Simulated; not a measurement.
# CaC2: from a guess to a relaxed structure, part 4 of 4

Aim: relax a trial structure of CaC2 and see where it ends, then test the end with a random kick.

DFT PBE, scalar-relativistic, plane waves, PAW.

## 9. Changed: n_extra_bands 8

input.yaml reads:

```yaml
crystal:
  lattice:
    - [3.6745912071, 0.0, 0.0]
    - [0.0, 6.8813974909, 0.0]
    - [-0.4185390234, 0.0, 3.8850314221]
  atoms:
    - { symbol: Ca, position: [0.0681082244, 0.5023874848, 0.2180668073] }
    - { symbol: Ca, position: [0.9318917756, 0.0023874848, 0.7819331927] }
    - { symbol: C, position: [0.4269025766, 0.2818069771, 0.8128390974] }
    - { symbol: C, position: [0.3567945305, 0.8824243218, 0.343873867] }
    - { symbol: C, position: [0.6432054695, 0.3824243218, 0.656126133] }
    - { symbol: C, position: [0.5730974234, 0.7818069771, 0.1871609026] }
basis:
  ecutwfc: 420
kpoints:
  mp_grid: { grid: [6, 4, 6] }
hamiltonian:
  xc: pbe
scf:
  occupations: { method: gaussian, width: 0.02 }
  n_extra_bands: 8
output:
  forces: true
  eigenvalues: true
  stress: true
relax:
  adjacent_minimum: "off"
  f_tol: 0.01
  max_steps: 80
  cell: { stress_tol: 0.05 }
```

Run with:

```sh
$ dft run input.yaml --threads 1 --pin off --max-ram 2048MiB --backend cpu --events-out ev --progress --plain --runs-dir out
```

Standard output:

```text
Warning: RAYON_NUM_THREADS=1 ignored (pool sized by the plan → 1); use --threads N
scf.n_extra_bands = 8 over 18 filled bands (N_el = 36.0): the run solves 26 bands
Engine: dft, aarch64-unknown-linux-gnu
Pseudopotentials: kind: paw
Pseudopotential: Ca, paw, valence charge 10, recommended cutoff 420 eV (normal), Ca.paw
Pseudopotential: C, paw, valence charge 4, recommended cutoff 420 eV (normal), C.paw
Functional definition: PBE
  parameter kappa = 0.804
  parameter beta = 0.06672455060314922
  exchange = pbe_x(kappa = kappa, mu = beta*pi^2/3)
  correlation = pbe_c(beta = beta)
Crystal: 6 atoms, lattice volume = 98.238 Å³
Basis set: ecut = 420 eV, 1931 PW (Γ), exchange–correlation on 50×96×54 points (8 copies of the dense FFT grid, shifted against one another)
Bands: 26, of which v1, the nominal top of the filled ones, is band 18 counted from 1 (17 counted from 0)
Symmetry: 2 space group operations
Space group: P21 (ITA 4), of the structure as read, at distance tolerance 4.6e-5 Å
k-points: 60 of 144 (time reversal used)
Non-local potential: Ca, projectors of the file, l = 0: 3, l = 1: 2, l = 2: 2
Non-local potential: C, projectors of the file, l = 0: 2, l = 1: 2, l = 2: 1
PAW form: soft (Blöchl's): semilocal exchange-correlation on the pseudo side does not see the compensation charge
PAW one-centre angular grid: Ca, 110 points (default); XC on 64 Gauss nodes
PAW one-centre angular grid: C, 110 points (default); XC on 64 Gauss nodes
Initial density: superposition of atomic densities (neutral atoms: chi_scale 0, normalization atom), corrected by the library's trained network
Initial wavefunctions: pseudopotential atomic-orbital guess
Functional: x = pbe(κ = 0.804, μ = 0.2195149727645171), c = pbe(β = 0.06672455060314922)
SCF iter   1: F=—  HF=-4636.789940 eV  |F-HF|=—  |Δ(HF+E_count)|=         —  Δρ=2.80e-3  dr2=9.78e-3  ethr=1.77e-3  ⟨swp⟩=7.9  Hψ=8820  notcnv=0  defer=1
preconditioner: auto → Resta (q_TF=auto, 2.308 Å⁻¹)  ε∞=2.9  [insulator: Δε(μ)=2.568 eV  Ē_g=15.256 eV  σ=0.020 eV  W_gap=1.00  n_scr=18 (ndim 8)  ℏωp=21.2 eV  f_vac=0.024  D(μ)=0.00/eV (n_scr^D=0)  ε∞_Penn≈2.9]
SCF iter   2: F=—  HF=-4636.794391 eV  |F-HF|=—  |Δ(HF+E_count)|=   4.45e-3  Δρ=1.38e-3  dr2=1.21e-3  ethr=2.72e-5  ⟨swp⟩=2.6  Hψ=2861  notcnv=0  defer=187
SCF iter   3: F=—  HF=-4636.796488 eV  |F-HF|=—  |Δ(HF+E_count)|=   2.10e-3  Δρ=5.36e-4  dr2=2.34e-4  ethr=3.36e-6  ⟨swp⟩=2.5  Hψ=2266  notcnv=0  defer=187
SCF iter   4: F=—  HF=-4636.796840 eV  |F-HF|=—  |Δ(HF+E_count)|=   3.52e-4  Δρ=1.50e-4  dr2=2.90e-5  ethr=6.50e-7  ⟨swp⟩=2.0  Hψ=1949  notcnv=0  defer=187
SCF iter   5: F=—  HF=-4636.796833 eV  |F-HF|=—  |Δ(HF+E_count)|=   7.26e-6  Δρ=6.69e-5  dr2=4.77e-6  ethr=8.07e-8  ⟨swp⟩=2.0  Hψ=1973  notcnv=0  defer=187
SCF iter   6: F=—  HF=-4636.796838 eV  |F-HF|=—  |Δ(HF+E_count)|=   5.74e-6  Δρ=1.88e-5  dr2=4.04e-7  ethr=1.33e-8  ⟨swp⟩=2.0  Hψ=1858  notcnv=0  defer=187
SCF iter   7: F=-4636.796839 eV  HF=-4636.796839 eV  |F-HF|=4.73e-8  |Δ(HF+E_count)|=   9.38e-7  Δρ=4.02e-6  dr2=2.12e-8  ethr=2.78e-10  ⟨swp⟩=10.2  Hψ=8042  notcnv=0
SCF 1 converged in 7 iterations: F = -4636.796839 eV  dr2 = 2.12e-8
relax step   1: F+E_penalty+E_count = -4636.79683938 eV  Δ(F+E_penalty+E_count) = +0.000e0 eV  max|allowed force component| = 9.871e-3 eV/Å  Δτ_max = 0.0000 Å  P = -0.005 GPa  Ω = 98.238 Å³  (7 SCF iters, dr2 threshold 1.00e-7 eV, accepted)
Crystal: 6 atoms, lattice volume = 98.203 Å³
Basis set: ecut = 420 eV, 1929 PW (Γ), exchange–correlation on 50×96×54 points (8 copies of the dense FFT grid, shifted against one another)
Initial density: handed on by an earlier stage of this run
Initial wavefunctions: those handed on with the density
iter 1 solved again at ethr=2.30e-6 eV; its pass at ethr=3.10e-3 eV (dr2=8.30e-4 eV) is discarded
SCF iter   1: F=—  HF=-4636.797091 eV  |F-HF|=—  |Δ(HF+E_count)|=         —  Δρ=1.22e-3  dr2=7.71e-4  ethr=2.30e-6  ⟨swp⟩=2.0  Hψ=9340  notcnv=0
preconditioner: auto → Resta (q_TF=auto, 2.308 Å⁻¹)  ε∞=2.9  [insulator: Δε(μ)=2.560 eV  Ē_g=15.249 eV  σ=0.020 eV  W_gap=1.00  n_scr=18 (ndim 8)  ℏωp=21.2 eV  f_vac=0.028  D(μ)=0.00/eV (n_scr^D=0)  ε∞_Penn≈2.9]
SCF iter   2: F=—  HF=-4636.796946 eV  |F-HF|=—  |Δ(HF+E_count)|=   1.46e-4  Δρ=5.76e-4  dr2=1.60e-4  ethr=2.14e-6  ⟨swp⟩=1.9  Hψ=2129  notcnv=0
SCF iter   3: F=—  HF=-4636.796926 eV  |F-HF|=—  |Δ(HF+E_count)|=   1.99e-5  Δρ=1.40e-4  dr2=2.22e-5  ethr=4.46e-7  ⟨swp⟩=2.0  Hψ=2040  notcnv=0
SCF iter   4: F=—  HF=-4636.796916 eV  |F-HF|=—  |Δ(HF+E_count)|=   9.53e-6  Δρ=4.22e-5  dr2=1.28e-6  ethr=6.18e-8  ⟨swp⟩=2.0  Hψ=2160  notcnv=0
SCF iter   5: F=—  HF=-4636.796915 eV  |F-HF|=—  |Δ(HF+E_count)|=   1.15e-6  Δρ=6.58e-6  dr2=4.06e-8  ethr=3.56e-9  ⟨swp⟩=2.9  Hψ=2396  notcnv=0
SCF iter   6: F=-4636.796915 eV  HF=-4636.796915 eV  |F-HF|=1.90e-9  |Δ(HF+E_count)|=   4.03e-8  Δρ=1.42e-6  dr2=2.12e-9  ethr=4.21e-11  ⟨swp⟩=4.6  Hψ=5318  notcnv=0
SCF 2 converged in 6 iterations: F = -4636.796915 eV  dr2 = 2.12e-9
relax step   2: F+E_penalty+E_count = -4636.79691509 eV  Δ(F+E_penalty+E_count) = -7.571e-5 eV  max|allowed force component| = 1.446e-2 eV/Å  Δτ_max = 0.0073 Å  P = +0.005 GPa  Ω = 98.203 Å³  energy of the carried Pulay correction = +4.373e-5 eV  (6 SCF iters, dr2 threshold 1.52e-8 eV, accepted)
Crystal: 6 atoms, lattice volume = 98.230 Å³
iter 1 solved again at ethr=2.27e-7 eV; its pass at ethr=3.10e-3 eV (dr2=8.18e-5 eV) is discarded
SCF iter   1: F=—  HF=-4636.797030 eV  |F-HF|=—  |Δ(HF+E_count)|=         —  Δρ=4.19e-4  dr2=7.48e-5  ethr=2.27e-7  ⟨swp⟩=3.0  Hψ=9357  notcnv=0
preconditioner: auto → Resta (q_TF=auto, 2.308 Å⁻¹)  ε∞=2.9  [insulator: Δε(μ)=2.554 eV  Ē_g=15.250 eV  σ=0.020 eV  W_gap=1.00  n_scr=18 (ndim 8)  ℏωp=21.2 eV  f_vac=0.029  D(μ)=0.00/eV (n_scr^D=0)  ε∞_Penn≈2.9]
SCF iter   2: F=—  HF=-4636.797012 eV  |F-HF|=—  |Δ(HF+E_count)|=   1.84e-5  Δρ=2.02e-4  dr2=1.55e-5  ethr=2.08e-7  ⟨swp⟩=2.1  Hψ=2156  notcnv=0
SCF iter   3: F=—  HF=-4636.797012 eV  |F-HF|=—  |Δ(HF+E_count)|=   8.91e-8  Δρ=5.62e-5  dr2=3.35e-6  ethr=4.32e-8  ⟨swp⟩=2.0  Hψ=2042  notcnv=0
SCF iter   4: F=—  HF=-4636.797011 eV  |F-HF|=—  |Δ(HF+E_count)|=   4.81e-7  Δρ=1.48e-5  dr2=1.42e-7  ethr=9.31e-9  ⟨swp⟩=2.0  Hψ=2160  notcnv=0
SCF iter   5: F=-4636.797011 eV  HF=-4636.797011 eV  |F-HF|=4.73e-9  |Δ(HF+E_count)|=   6.40e-8  Δρ=2.09e-6  dr2=4.15e-9  ethr=9.51e-11  ⟨swp⟩=5.0  Hψ=5193  notcnv=0
SCF 3 converged in 5 iterations: F = -4636.797011 eV  dr2 = 4.15e-9
relax step   3: F+E_penalty+E_count = -4636.79701113 eV  Δ(F+E_penalty+E_count) = -9.604e-5 eV  max|allowed force component| = 5.952e-3 eV/Å  Δτ_max = 0.0027 Å  P = +0.003 GPa  Ω = 98.230 Å³  energy of the carried Pulay correction = +1.084e-5 eV  (5 SCF iters, dr2 threshold 3.42e-8 eV, accepted)
Initial wavefunctions: pseudopotential atomic-orbital guess (no wavefunctions were taken with the density)
iter 1 solved again at ethr=4.94e-7 eV; its pass at ethr=3.10e-3 eV (dr2=1.78e-4 eV) is discarded
SCF iter   1: F=—  HF=-4636.797002 eV  |F-HF|=—  |Δ(HF+E_count)|=         —  Δρ=9.70e-6  dr2=1.33e-8  ethr=4.94e-7  ⟨swp⟩=3.1  Hψ=13095  notcnv=0
eigensolver tolerance schedule: the retry pair's looser diagonalisation over-reported the residual by 13348.11 of it (diagonalisation noise at an unbounded share of the residual, at the tolerance the schedule requests for it); recorded, not acted on — ethr = c·dr2/N_el stays at c = 1.0e-1
preconditioner: auto → Resta (q_TF=auto, 2.308 Å⁻¹)  ε∞=2.9  [insulator: Δε(μ)=2.555 eV  Ē_g=15.250 eV  σ=0.020 eV  W_gap=1.00  n_scr=18 (ndim 8)  ℏωp=21.2 eV  f_vac=0.028  D(μ)=0.00/eV (n_scr^D=0)  ε∞_Penn≈2.9]
SCF iter   2: F=—  HF=-4636.796993 eV  |F-HF|=—  |Δ(HF+E_count)|=   9.11e-6  Δρ=5.26e-6  dr2=4.59e-9  ethr=3.70e-11  ⟨swp⟩=3.8  Hψ=3396  notcnv=0
SCF iter   3: F=—  HF=-4636.796993 eV  |F-HF|=—  |Δ(HF+E_count)|=   4.19e-8  Δρ=1.69e-6  dr2=7.73e-10  ethr=1.28e-11  ⟨swp⟩=2.0  Hψ=2160  notcnv=0
SCF iter   4: F=—  HF=-4636.796993 eV  |F-HF|=—  |Δ(HF+E_count)|=   4.79e-9  Δρ=3.48e-7  dr2=6.81e-11  ethr=2.15e-12  ⟨swp⟩=2.0  Hψ=2160  notcnv=0
SCF iter   5: F=-4636.796993 eV  HF=-4636.796993 eV  |F-HF|=3.64e-12  |Δ(HF+E_count)|=  8.91e-11  Δρ=1.75e-7  dr2=2.47e-11  ethr=1.00e-12  ⟨swp⟩=4.3  Hψ=4836  notcnv=0
SCF 4 converged in 5 iterations: F = -4636.796993 eV  dr2 = 2.47e-11
relax step   4: F+E_penalty+E_count = -4636.79699274 eV  Δ(F+E_penalty+E_count) = +1.838e-5 eV  max|allowed force component| = 5.937e-3 eV/Å  Δτ_max = 0.0000 Å  P = +0.003 GPa  Ω = 98.230 Å³  stress off target by 2.21e-2 GPa  SCF on the basis re-selected at this cell (its energy is not comparable with the rows above)  (5 SCF iters)
basis re-selected at this cell: Δ(F+E_penalty+E_count) = +1.838e-5 eV, ΔP = -0.000 GPa vs the last step (what re-selecting the basis moved, of the pressure what is left beyond the Pulay correction that the steps carried, after the strain that the cell walked since its last selection, with what the two solves' SCF thresholds leave and, on support functions, any second-order correction that the steps lacked; it is no measure of the basis error at this ecutwfc). This SCF's stress stands 2.21e-2 GPa from its target on what of the cell is left free (relax.cell.stress_tol is 5.00e-2 GPa) and its largest allowed force component is 5.94e-3 eV/Å (relax.f_tol is 1.00e-2 eV/Å): within both
SCF converged after 5 iterations
Free energy (F): -4636.796993 eV
Harris-Foulkes:  -4636.796993 eV  (|F-HF|=3.64e-12)
Internal energy: -4636.796993 eV  (E = F + TS)
E sigma→0 (E₀):  -4636.796993 eV
Fermi energy:    5.740275 eV
--- Per-component energies (eV) ---
  E_band       = -309.539086
  E_kinetic    = 901.865222
  E_local      = -1971.692320  (includes V_loc(G=0)·N_el)
  E_nonlocal   = 239.300428
  E_hartree    = 625.707942
  E_xc         = -464.391766
  E_vxc        = -576.919843  (∫ρ·V_xc dr)
  E_paw        = -2111.926368  (= ΣΔE_a)
  E_vpaw       = -153.508465  (= ΣTr[D̂ρ^β])
  E_aug_tail   = 0.000013  (compensation charges beyond the density's cutoff)
  E_ewald      = -1855.660144
  E_smearing   = -0.000000  (= −TS)
  E_closure    = -0.000000  (closes the sum)
  Σ components = -4636.796993   (vs F -4636.796993, Δ=0.00e0)
--- Forces (eV/Å), atoms counted from 1 ---
  atom   1  Ca     0.00129324     0.00080522    -0.00234683
  atom   2  Ca    -0.00129324     0.00080522     0.00234683
  atom   3  C      0.00175046    -0.00149530    -0.00593682
  atom   4  C      0.00232939     0.00068882    -0.00368726
  atom   5  C     -0.00232939     0.00068882     0.00368726
  atom   6  C     -0.00175046    -0.00149530     0.00593682
  max |Σ_I F_I| component: 2.54e-6 eV/Å
--- Stress (GPa, compression-positive) ---
       -0.012627       0.000000      -0.013392
        0.000000       0.022086       0.000000
       -0.013392       0.000000      -0.001535
  P = ⅓ Tr σ = 0.0026 GPa (0.026 kbar)
--- Band table (eV; the first three rows and the last of 60) ---
  k-point 0: bands = ["-34.3742", "-34.3653", "-15.5122", "-15.3968", "-15.3734", "-15.3722", "-15.2819", "-15.2665", "-7.9273", "-7.5745", "0.6276", "2.1865", "2.4179", "3.2201", "3.6234", "3.7148", "3.7769", "3.9454", "7.0175", "7.1215", "9.5066", "9.5272", "10.3878", "10.4551", "10.7592", "11.0915"]
  k-point 1: bands = ["-34.3724", "-34.3644", "-15.5028", "-15.4190", "-15.4006", "-15.3785", "-15.2799", "-15.2652", "-7.8576", "-7.5525", "0.7377", "1.9321", "2.1257", "3.3532", "3.3810", "3.7034", "3.7997", "3.9091", "7.2381", "7.7890", "8.9389", "9.6322", "10.2278", "10.5689", "10.8837", "10.9845"]
  k-point 2: bands = ["-34.3685", "-34.3629", "-15.4911", "-15.4608", "-15.4493", "-15.3917", "-15.2751", "-15.2626", "-7.6995", "-7.5238", "0.8418", "1.4193", "1.9502", "2.9267", "3.6028", "3.6772", "3.7681", "3.8688", "7.6974", "8.3062", "8.8423", "9.5729", "10.1688", "10.1800", "11.0357", "11.2309"]
  k-point 59: bands = ["-34.3531", "-34.3531", "-15.4708", "-15.4708", "-15.4409", "-15.4409", "-15.3716", "-15.3716", "-7.4341", "-7.4341", "0.5052", "0.5052", "2.2194", "2.2194", "3.0467", "3.0467", "4.1738", "4.1738", "8.4204", "8.4204", "10.2509", "10.2509", "11.1400", "11.1400", "11.6115", "11.6115"]
--- Relaxed structure (3 steps of the walk, 3 accepted, 1 SCFs on fresh bases) ---
  F+E_penalty+E_count = -4636.79699274 eV   max|allowed force component| = 5.937e-3 eV/Å   (the final SCF, on the basis selected at the relaxed cell)
  cell:  # Å, volume = 98.2299 Å³
    - [3.669666069366234, 0.0, -0.0006656018909615308]
    - [0.0, 6.895100403662408, 0.0]
    - [-0.4186817663322696, 0.0, 3.8822630741600803]
  atoms:
    - { symbol: Ca, position: [0.06748990601704069, 0.5025846025986556, 0.21780531534656145] }
    - { symbol: Ca, position: [0.9325100939829593, 0.00258460259865556, 0.7821946846534387] }
    - { symbol: C, position: [0.4276925778259934, 0.2814690174233038, 0.813642189448868] }
    - { symbol: C, position: [0.35735342805639514, 0.8825651636780407, 0.343861590591409] }
    - { symbol: C, position: [0.6426465719436047, 0.38256516367804067, 0.656138409408591] }
    - { symbol: C, position: [0.5723074221740068, 0.7814690174233039, 0.18635781055113204] }
```

It took 50 s on 1 thread of Arm Neoverse V2, shared host; peak memory 0.39 GiB.

```
    run     ending  energy change  pressure (GPa)  gap (eV)  force (eV/Å)  cycles  time
 step 8  converged              0             0.0      2.55          0.01       -  54 s
variant  converged   0.0 meV/atom             0.0      2.55          0.01       -  50 s
```

Energy and cycle count are those of the reference, so the change (band count) left the result and the number of cycles as they were.

## 10. Outcome

What follows sums up all 4 parts. Changes of volume or cell count from the first structure of part 1.

```
                                    quantity                                                                       value
symmetry at the first end (tolerance 0.02 Å)                                                 space group P-6m2 (No. 187)
                           conventional cell  a = 3.707 Å, b = 3.707 Å, c = 4.359 Å, α = 90.00°, β = 90.00°, γ = 120.00°
                                      volume                                                               17.29 Å³/atom
                    energy over the elements                                                               +0.25 eV/atom
                             gap on the mesh                                                                     2.11 eV
                              after the kick            space group P2_1 (No. 4), 16.37 Å³/atom, gap on the mesh 2.55 eV
                   energy gained by the kick                                                                130 meV/atom
```

What this shows: The space group P-6m2 (No. 187) is kept, and the volume per atom grows by 1.2 % from the first guess. The formation energy is positive, so the separate elements lie lower. The first end is not the local ground state: the kicked cell settles 130 meV/atom lower.
